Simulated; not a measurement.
**ThAu2Si2 (ThCr2Si2 type): an atom of Au hops into a vacancy**

One Au atom is taken out of a 1×1×2 supercell of ThAu2Si2 (ThCr2Si2 type). How high is the barrier for its neighbour Au2, 3.09 Å away, to move into the hole?

All numbers below are computed with an electronic-structure code (DFT PBE, scalar-relativistic, plane waves, PAW).

**1. The starting structure**

The cell holds 9 atoms (Au3Si4Th2): a = 5.951 Å, b = 5.951 Å, c = 11.901 Å, α = 136.99°, β = 136.99°, γ = 62.46°.

The empty site lies at (2.18, 0.00, 2.54) Å, and Au2 starts at (0.00, 2.18, 2.54) Å.

Coordinates:

```xyz
9
Lattice="-2.1816 2.1816 5.0883 2.1816 -2.1816 5.0883 4.3633 4.3633 -10.1766" Properties=species:S:1:pos:R:3 pbc="T T T"
Th    0.0000    0.0000    0.0000
Au    0.0000    2.1816    2.5442
Si    0.0000    0.0000    3.9277
Si    0.0000    0.0000    6.2490
Th    2.1816    2.1816   -5.0883
Au    2.1816    4.3633   -2.5442
Au    4.3633    2.1816   -2.5442
Si    2.1816    2.1816   -1.1606
Si    2.1816    2.1816    1.1606
```

It repeats 1×1×2 times the cell relaxed before (19.374 Å³/atom at 0.00 GPa).

**2. The perfect supercell**

Contents of input.yaml:

```yaml
crystal:
  lattice:
    - [-2.1816340191, 2.1816340191, 5.0883031549]
    - [2.1816340191, -2.1816340191, 5.0883031549]
    - [4.3632680382, 4.3632680382, -10.1766063098]
  atoms:
    - { symbol: Th, position: [0.0, 0.0, 0.0] }
    - { symbol: Au, position: [0.75, 0.25, 0.25] }
    - { symbol: Au, position: [0.25, 0.75, 0.25] }
    - { symbol: Si, position: [0.3859494891, 0.3859494891, 0.0] }
    - { symbol: Si, position: [0.6140505109, 0.6140505109, 0.0] }
    - { symbol: Th, position: [0.0, 0.0, 0.5] }
    - { symbol: Au, position: [0.75, 0.25, 0.75] }
    - { symbol: Au, position: [0.25, 0.75, 0.75] }
    - { symbol: Si, position: [0.3859494891, 0.3859494891, 0.5] }
    - { symbol: Si, position: [0.6140505109, 0.6140505109, 0.5] }
basis:
  ecutwfc: 420
  ecutrho_ratio: 4
kpoints:
  mp_grid: { grid: [4, 4, 4] }
hamiltonian:
  xc: pbe
scf:
  occupations: { method: gaussian, width: 0.05 }
output:
  forces: true
  stress: true
  eigenvalues: true
```

On the command line:

```
> dft run input.yaml --threads 8 --pin off --max-ram 12288MiB --backend cpu --events-out ev --progress --plain --runs-dir out
```

Log, shortened:

```text
Warning: RAYON_NUM_THREADS=8 ignored (pool sized by the plan → 8); use --threads N
[...]
Pseudopotentials: kind: paw
Pseudopotential: Th, paw, valence charge 12, recommended cutoff 420 eV (normal), Th.paw
Pseudopotential: Au, paw, valence charge 19, recommended cutoff 420 eV (normal), Au.paw
Pseudopotential: Si, paw, valence charge 4, recommended cutoff 420 eV (normal), Si.paw
Functional definition: PBE
[...]
Crystal: 10 atoms, lattice volume = 193.743 Å³
Basis set: ecut = 420 eV, 3787 PW (Γ), exchange–correlation on 80×80×160 points (8 copies of the dense FFT grid, shifted against one another)
Bands: 70, of which v1, the nominal top of the filled ones, is band 58 counted from 1 (57 counted from 0)
Symmetry: 16 space group operations
Space group: I4/mmm (ITA 139), of the structure as read, at distance tolerance 5.8e-5 Å
k-points: 21 of 64
[...]
SCF iter   1: F=—  HF=-81613.454334 eV  |F-HF|=—  |Δ(HF+E_count)|=         —  Δρ=2.51e-3  dr2=6.42e-3  ethr=1.77e-3  ⟨swp⟩=6.5  Hψ=5580  notcnv=0  defer=1
[...]
SCF iter   7: F=-81613.460880 eV  HF=-81613.460880 eV  |F-HF|=2.76e-9  |Δ(HF+E_count)|=   2.69e-8  Δρ=1.77e-6  dr2=9.36e-9  ethr=8.62e-11  ⟨swp⟩=10.4  Hψ=6155  notcnv=0
[...]
SCF converged after 7 iterations
Free energy (F): -81613.460880 eV
[...]
E sigma→0 (E₀):  -81613.456552 eV
Entropy (-TS):   -0.008657 eV (-0.866 meV/atom)
Fermi energy:    16.164054 eV
[...]
--- Forces (eV/Å), atoms counted from 1 ---
  atom   1  Th    -0.00000000    -0.00000000    -0.00000000
  atom   2  Au    -0.00000000     0.00000000     0.00000000
  atom   3  Au     0.00000000    -0.00000000     0.00000000
  atom   4  Si     0.00000000     0.00000000     0.02459806
  atom   5  Si     0.00000000     0.00000000    -0.02459806
  atom   6  Th    -0.00000000    -0.00000000    -0.00000000
  atom   7  Au     0.00000000     0.00000000     0.00000000
  atom   8  Au    -0.00000000     0.00000000     0.00000000
[...]
--- Stress (GPa, compression-positive) ---
        0.176378       0.028296       0.000000
        0.028296       0.176378       0.000000
       -0.000000       0.000000      -0.233196
  P = ⅓ Tr σ = 0.0399 GPa (0.399 kbar)
--- Band table (eV; the first three rows and the last of 21) ---
[...]
```

It took 2.2 s on 8 threads of Arm Neoverse V2, shared host; peak memory 1 GiB.

This gives: volume 19.374 Å³/atom, pressure 0.04 GPa, a metal on this mesh.

**3. Relaxing the first end**

Changes to input.yaml since step 2:

```diff
@@ -8,3 +8,2 @@
     - { symbol: Au, position: [0.75, 0.25, 0.25] }
-    - { symbol: Au, position: [0.25, 0.75, 0.25] }
     - { symbol: Si, position: [0.3859494891, 0.3859494891, 0.0] }
@@ -29 +28,4 @@
   eigenvalues: true
+relax:
+  f_tol: 0.03
+  max_steps: 30
```

On the command line:

```
> dft run input.yaml --threads 8 --pin off --max-ram 12288MiB --backend cpu --events-out ev --progress --plain --runs-dir out
```

Log, shortened:

```text
Warning: output.stress: scf.convergence.dr2_threshold = 1e-7 eV (the SCF's general default) is looser than the 9e-10 eV advised for a printed stress (1e-10 eV for each atom of the cell: 9). What an SCF threshold leaves in a stress goes as its square root, and in the free energy as the [...]
Warning: RAYON_NUM_THREADS=8 ignored (pool sized by the plan → 8); use --threads N
[...]
Pseudopotentials: kind: paw
Pseudopotential: Th, paw, valence charge 12, recommended cutoff 420 eV (normal), Th.paw
Pseudopotential: Au, paw, valence charge 19, recommended cutoff 420 eV (normal), Au.paw
Pseudopotential: Si, paw, valence charge 4, recommended cutoff 420 eV (normal), Si.paw
Functional definition: PBE
[...]
Crystal: 9 atoms, lattice volume = 193.743 Å³
Basis set: ecut = 420 eV, 3787 PW (Γ), exchange–correlation on 80×80×160 points (8 copies of the dense FFT grid, shifted against one another)
Bands: 59, of which v1, the nominal top of the filled ones, is band 49 counted from 1 (48 counted from 0)
Symmetry: 4 space group operations
Space group: C222 (ITA 21), of the structure as read, at distance tolerance 5.8e-5 Å
k-points: 21 of 64 (time reversal used)
[...]
SCF iter   1: F=—  HF=-68463.308211 eV  |F-HF|=—  |Δ(HF+E_count)|=         —  Δρ=3.84e-3  dr2=2.63e-2  ethr=1.77e-3  ⟨swp⟩=6.7  Hψ=4883  notcnv=0  defer=1
[...]
relax step   1: F+E_penalty+E_count = -68463.30989473 eV  Δ(F+E_penalty+E_count) = +0.000e0 eV  max|allowed force component| = 4.728e-1 eV/Å  Δτ_max = 0.0000 Å  (6 SCF iters, dr2 threshold 2.25e-5 eV, accepted)
[...]
relax step   2: F+E_penalty+E_count = -68463.43209187 eV  Δ(F+E_penalty+E_count) = -1.222e-1 eV  max|allowed force component| = 2.236e-1 eV/Å  Δτ_max = 0.0807 Å  (5 SCF iters, dr2 threshold 1.40e-5 eV, accepted)
[...]
relax step   3: F+E_penalty+E_count = -68463.44412842 eV  Δ(F+E_penalty+E_count) = -1.204e-2 eV  max|allowed force component| = 9.165e-2 eV/Å  Δτ_max = 0.0428 Å  (5 SCF iters, dr2 threshold 3.12e-6 eV, accepted)
[...]
SCF iter   5: F=-68463.447846 eV  HF=-68463.447846 eV  |F-HF|=2.37e-7  |Δ(HF+E_count)|=   1.03e-6  Δρ=1.27e-5  dr2=5.11e-7  ethr=1.45e-9  ⟨swp⟩=6.5  Hψ=4926  notcnv=0
[...]
```

**4. The output, continued: one Au removed, atoms relaxed**

Output, continued, shortened:

```text
relax step   4: F+E_penalty+E_count = -68463.44784572 eV  Δ(F+E_penalty+E_count) = -3.717e-3 eV  max|allowed force component| = 8.329e-3 eV/Å  Δτ_max = 0.0234 Å  (5 SCF iters, dr2 threshold 1.41e-6 eV, accepted)
[...]
relax step   5: F+E_penalty+E_count = -68463.44784587 eV  Δ(F+E_penalty+E_count) = -1.517e-7 eV  max|allowed force component| = 8.533e-3 eV/Å  Δτ_max = 0.0000 Å  (3 SCF iters, accepted)
SCF converged after 3 iterations
Free energy (F): -68463.447846 eV
[...]
E sigma→0 (E₀):  -68463.446664 eV
Entropy (-TS):   -0.002364 eV (-0.263 meV/atom)
Fermi energy:    13.764772 eV
[...]
--- Forces (eV/Å), atoms counted from 1 ---
  atom   1  Th    -0.00853319    -0.00853319    -0.00000000
  atom   2  Au    -0.00000000    -0.00000000     0.00000000
  atom   3  Si     0.00019544     0.00183387     0.00831645
  atom   4  Si     0.00183387     0.00019544    -0.00831645
[...]
--- Band table (eV; the first three rows and the last of 21) ---
[...]
--- Relaxed structure (5 steps of the walk, 5 accepted, 0 SCFs on fresh bases) ---
  F+E_penalty+E_count = -68463.44784587 eV   max|allowed force component| = 8.533e-3 eV/Å
  atoms:
    - { symbol: Th, position: [0.005711731285282141, 0.005711731285282141, 0.005711731285282141] }
    - { symbol: Au, position: [0.7499999999999999, 0.25, 0.24999999999999997] }
    - { symbol: Si, position: [0.37890061224075416, 0.407239478631814, 0.010445229580557554] }
    - { symbol: Si, position: [0.6419898469203609, 0.613650980529301, 0.010445229580557554] }
    - { symbol: Th, position: [-0.005711731285282129, -0.005711731285282129, 0.4942882687147178] }
    - { symbol: Au, position: [0.7499999999999998, 0.25, 0.7499999999999999] }
    - { symbol: Au, position: [0.25, 0.7499999999999998, 0.7499999999999999] }
    - { symbol: Si, position: [0.3863490194706989, 0.358010153079639, 0.48955477041944245] }
    - { symbol: Si, position: [0.5927605213681859, 0.6210993877592459, 0.48955477041944245] }
```

It took 13 s on 8 threads of Arm Neoverse V2, shared host; peak memory 0.91 GiB.

Relaxation path:

| step | energy from step 1 (eV/cell) | largest force component (eV/Å) |
| --- | --- | --- |
| 1 | 0.0000 | 0.4728 |
| 2 | -0.1222 | 0.2236 |
| 3 | -0.1342 | 0.0916 |
| 4 | -0.1380 | 0.0083 |
| 5 | -0.1380 | 0.0085 |

Step 1 is the start. Step 5 solves the same geometry again.

The largest move, 0.11 Å, is shared by several atoms, Si3 among them.

**5. Relaxing the second end**

Au2 now sits on the site that was empty.

Changes to input.yaml since step 3:

```diff
@@ -7,3 +7,3 @@
     - { symbol: Th, position: [0.0, 0.0, 0.0] }
-    - { symbol: Au, position: [0.75, 0.25, 0.25] }
+    - { symbol: Au, position: [0.25, 0.75, 0.25] }
     - { symbol: Si, position: [0.3859494891, 0.3859494891, 0.0] }
```

On the command line:

```
> dft run input.yaml --threads 8 --pin off --max-ram 12288MiB --backend cpu --events-out ev --progress --plain --runs-dir out
```

Log, shortened:

```text
Warning: output.stress: scf.convergence.dr2_threshold = 1e-7 eV (the SCF's general default) is looser than the 9e-10 eV advised for a printed stress (1e-10 eV for each atom of the cell: 9). What an SCF threshold leaves in a stress goes as its square root, and in the free energy as the [...]
Warning: RAYON_NUM_THREADS=8 ignored (pool sized by the plan → 8); use --threads N
[...]
Pseudopotentials: kind: paw
Pseudopotential: Th, paw, valence charge 12, recommended cutoff 420 eV (normal), Th.paw
Pseudopotential: Au, paw, valence charge 19, recommended cutoff 420 eV (normal), Au.paw
Pseudopotential: Si, paw, valence charge 4, recommended cutoff 420 eV (normal), Si.paw
Functional definition: PBE
[...]
Crystal: 9 atoms, lattice volume = 193.743 Å³
Basis set: ecut = 420 eV, 3787 PW (Γ), exchange–correlation on 80×80×160 points (8 copies of the dense FFT grid, shifted against one another)
Bands: 59, of which v1, the nominal top of the filled ones, is band 49 counted from 1 (48 counted from 0)
Symmetry: 4 space group operations
Space group: C222 (ITA 21), of the structure as read, at distance tolerance 5.8e-5 Å
k-points: 21 of 64 (time reversal used)
[...]
SCF iter   1: F=—  HF=-68463.308161 eV  |F-HF|=—  |Δ(HF+E_count)|=         —  Δρ=3.84e-3  dr2=2.63e-2  ethr=1.77e-3  ⟨swp⟩=6.7  Hψ=4907  notcnv=0  defer=1
[...]
relax step   1: F+E_penalty+E_count = -68463.30989472 eV  Δ(F+E_penalty+E_count) = +0.000e0 eV  max|allowed force component| = 4.728e-1 eV/Å  Δτ_max = 0.0000 Å  (6 SCF iters, dr2 threshold 2.25e-5 eV, accepted)
[...]
relax step   2: F+E_penalty+E_count = -68463.43209168 eV  Δ(F+E_penalty+E_count) = -1.222e-1 eV  max|allowed force component| = 2.236e-1 eV/Å  Δτ_max = 0.0807 Å  (5 SCF iters, dr2 threshold 1.40e-5 eV, accepted)
[...]
relax step   3: F+E_penalty+E_count = -68463.44412839 eV  Δ(F+E_penalty+E_count) = -1.204e-2 eV  max|allowed force component| = 9.165e-2 eV/Å  Δτ_max = 0.0428 Å  (5 SCF iters, dr2 threshold 3.12e-6 eV, accepted)
[...]
SCF iter   5: F=-68463.447846 eV  HF=-68463.447846 eV  |F-HF|=2.37e-7  |Δ(HF+E_count)|=   1.03e-6  Δρ=1.28e-5  dr2=5.13e-7  ethr=1.45e-9  ⟨swp⟩=6.6  Hψ=4928  notcnv=0
[...]
```

(Part 1 of 2 ends here.)
